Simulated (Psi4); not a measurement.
# PBE/def2-QZVP (density fitting, core potential, sweep point 5) run of CH2FNOSn (SMILES O=C=[N][SnH2][F])

What is the vertical singlet–triplet gap of CH2FNOSn at PBE/def2-QZVP (density fitting, core potential, sweep point 5)? 

Program for the calculation: Psi4 1.11.

## Step 1: The molecule

CH2FNOSn: 7 atoms, total charge 0, spin state singlet. As SMILES, `O=C=[N][SnH2][F]`. The coordinates come from a PBE0-D4/def2-TZVP relaxation. This is one conformer, not always the lowest.

Bond lengths: O1–C2 1.165 Å, C2–N3 1.203 Å, N3–Sn4 2.002 Å, Sn4–F5 1.915 Å, Sn4–H6 1.690 Å, Sn4–H7 1.694 Å. Angles: O1–C2–N3 176.3°, C2–N3–Sn4 138.7°, N3–Sn4–F5 104.6°, N3–Sn4–H6 107.3°, N3–Sn4–H7 109.3°, F5–Sn4–H6 107.1°, F5–Sn4–H7 106.4°, H6–Sn4–H7 120.9°.

## Step 2: The energy at PBE/def2-QZVP (density fitting, core potential, sweep point 5)

The input, calc.inp:

```
memory 1600 MB

molecule geom {
  O     -0.41895228    -5.42219117    -1.76046886
  C     -0.22960172    -3.60332977    -0.53630427
  N     -0.03949528    -1.81073557     0.84924292
  Sn     0.29744289     1.94944147     0.60187777
  F     -1.65747878     2.85348645    -2.30565484
  H     -1.16898458     3.20516448     3.14677194
  H      3.33309894     2.69947377    -0.08163617
  units au
  symmetry c1
}

set puream true
set scf_type df
set dft_radial_points 99
set dft_spherical_points 590

energy_value, wavefunction = energy('pbe/def2-QZVP', return_wfn=True)
print_variables()
```

Launch:

```
psi4 -n 1 calc.inp calc.out
```

calc.out:

```text
[...]
    !!!  WARNING: ECP capability is in beta. Please check occupations closely.  !!!
[...]
  Running in c1 symmetry.
[...]
  Nuclear repulsion =  244.264027256676428
[...]
  Multiplicity = 1
[...]
  Nalpha       = 27
  Nbeta        = 27
[...]
    Number of basis functions: 370
[...]
   @DF-RKS iter   1:  -482.65061247086459   -8.37624e-01   3.50029e-03 ADIIS/DIIS
[...]
   @DF-RKS iter  11:  -483.32657537940344   -7.77470e-08   2.90423e-07 DIIS
[...]
    Orbital Energies [Eh]
    ---------------------
    Doubly Occupied:
       1A    -24.223365     2A    -18.795647     3A    -14.004801
       4A    -10.006571     5A     -4.939720     6A     -3.322212
       7A     -3.320884     8A     -3.318494     9A     -1.061925
      10A     -1.018989    11A     -0.991785    12A     -0.985777
      13A     -0.984011    14A     -0.983015    15A     -0.962299
      16A     -0.847616    17A     -0.537653    18A     -0.453770
      19A     -0.420076    20A     -0.416182    21A     -0.410083
      22A     -0.365190    23A     -0.361225    24A     -0.334546
      25A     -0.316534    26A     -0.277584    27A     -0.267241
[...]
  @DF-RKS Final Energy:  -483.32657537940344
   => Energetics <=
    Nuclear Repulsion Energy =            244.2640272566764281
    One-Electron Energy =               -1231.9865900039139888
    Two-Electron Energy =                 554.3222081579726819
    DFT Exchange-Correlation Energy =     -49.9262207901385295
    Empirical Dispersion Energy =           0.0000000000000000
    VV10 Nonlocal Energy =                  0.0000000000000000
    Total Energy =                       -483.3265753794034367
[...]
 Multipole Moments:
 ------------------------------------------------------------------------------------
     Multipole            Electronic (a.u.)      Nuclear  (a.u.)        Total (a.u.)
 ------------------------------------------------------------------------------------
 L = 1.  Multiply by 2.5417464519 to convert [e a0] to [Debye]
 Dipole X            :         10.7853462          -10.1364925            0.6488538
 Dipole Y            :         45.0172801          -44.1110156            0.9062645
 Dipole Z            :         19.3179290          -18.3843947            0.9335343
 Magnitude           :                                                    1.4538958
[...]
```

It took 2 min on 1 thread of Intel Xeon Platinum 8259CL at 2.50GHz (Skylake/Cascade Lake), shared host; peak memory 1.3 GiB.

## Step 3: The triplet

The input, input.dat:

```
memory 1600 mb

molecule geom {
  0 3
  O     -0.41895228    -5.42219117    -1.76046886
  C     -0.22960172    -3.60332977    -0.53630427
  N     -0.03949528    -1.81073557     0.84924292
  Sn     0.29744289     1.94944147     0.60187777
  F     -1.65747878     2.85348645    -2.30565484
  H     -1.16898458     3.20516448     3.14677194
  H      3.33309894     2.69947377    -0.08163617
  units au
  symmetry c1
}

set {
  basis def2-QZVP
  reference uks
  puream true
  scf_type df
  dft_radial_points 99
  dft_spherical_points 590
  maxiter 100
}

e = energy("pbe")
```

Launch:

```
psi4 -i input.dat -o output.dat -n 1
```

output.dat:

```text
[...]
    !!!  WARNING: ECP capability is in beta. Please check occupations closely.  !!!
[...]
  Running in c1 symmetry.
[...]
  Nuclear repulsion =  244.264027256676428
[...]
  Multiplicity = 3
[...]
  Nalpha       = 28
  Nbeta        = 26
[...]
    Number of basis functions: 370
[...]
   @DF-UKS iter   1:  -482.16739661494756   -3.54408e-01   3.86150e-03 DIIS/ADIIS
[...]
   @DF-UKS iter  15:  -483.12744312455231   -1.56973e-07   6.51227e-07 DIIS
[...]
   @S^2 Observed:                2.006122535E+00
[...]
    Orbital Energies [Eh]
    ---------------------
    Alpha Occupied:
       1A    -24.213112     2A    -18.844527     3A    -14.053847
       4A    -10.028552     5A     -4.916635     6A     -3.298870
       7A     -3.297449     8A     -3.296405     9A     -1.061863
      10A     -1.050542    11A     -0.974682    12A     -0.966736
      13A     -0.962640    14A     -0.961876    15A     -0.945478
      16A     -0.890388    17A     -0.551225    18A     -0.490809
      19A     -0.463103    20A     -0.451062    21A     -0.429185
      22A     -0.372457    23A     -0.363071    24A     -0.332707
      25A     -0.326866    26A     -0.316005    27A     -0.309486
      28A     -0.088175
    Alpha Virtual:
[...]
  @DF-UKS Final Energy:  -483.12744312455231
   => Energetics <=
    Nuclear Repulsion Energy =            244.2640272566764281
    One-Electron Energy =               -1231.5925829529369366
    Two-Electron Energy =                 554.1017744670036791
    DFT Exchange-Correlation Energy =     -49.9006618952954710
    Empirical Dispersion Energy =           0.0000000000000000
    VV10 Nonlocal Energy =                  0.0000000000000000
    Total Energy =                       -483.1274431245523147
[...]
 Multipole Moments:
 ------------------------------------------------------------------------------------
     Multipole            Electronic (a.u.)      Nuclear  (a.u.)        Total (a.u.)
 ------------------------------------------------------------------------------------
 L = 1.  Multiply by 2.5417464519 to convert [e a0] to [Debye]
 Dipole X            :         10.6392773          -10.1364925            0.5027848
 Dipole Y            :         44.0088627          -44.1110156           -0.1021529
 Dipole Z            :         19.1006432          -18.3843947            0.7162485
 Magnitude           :                                                    0.8810446
[...]
```

Run time: 3.9 min. Hardware: 1 thread of Intel Xeon Platinum 8259CL at 2.50GHz (Skylake/Cascade Lake), shared host; peak memory 1.3 GiB.

## Step 4: Summary of results

Level: PBE/def2-QZVP (density fitting, core potential, sweep point 5).

| quantity | value |
| --- | --- |
| singlet: total energy | -483.32658 Eh |
| singlet: dipole moment | 3.70 D |
| singlet: HOMO energy | -7.27 eV |
| singlet: LUMO energy | -2.05 eV |
| singlet: HOMO–LUMO gap | 5.22 eV |
| triplet: total energy | -483.12744 Eh |
| triplet: dipole moment | 2.24 D |
| triplet: HOMO energy (highest over α and β) | -2.40 eV |
| triplet: ⟨S²⟩ | 2.006 |
| vertical energy of the triplet above the singlet | 5.419 eV |

In words: At this shape the triplet lies 5.42 eV (125 kcal/mol) above the singlet.
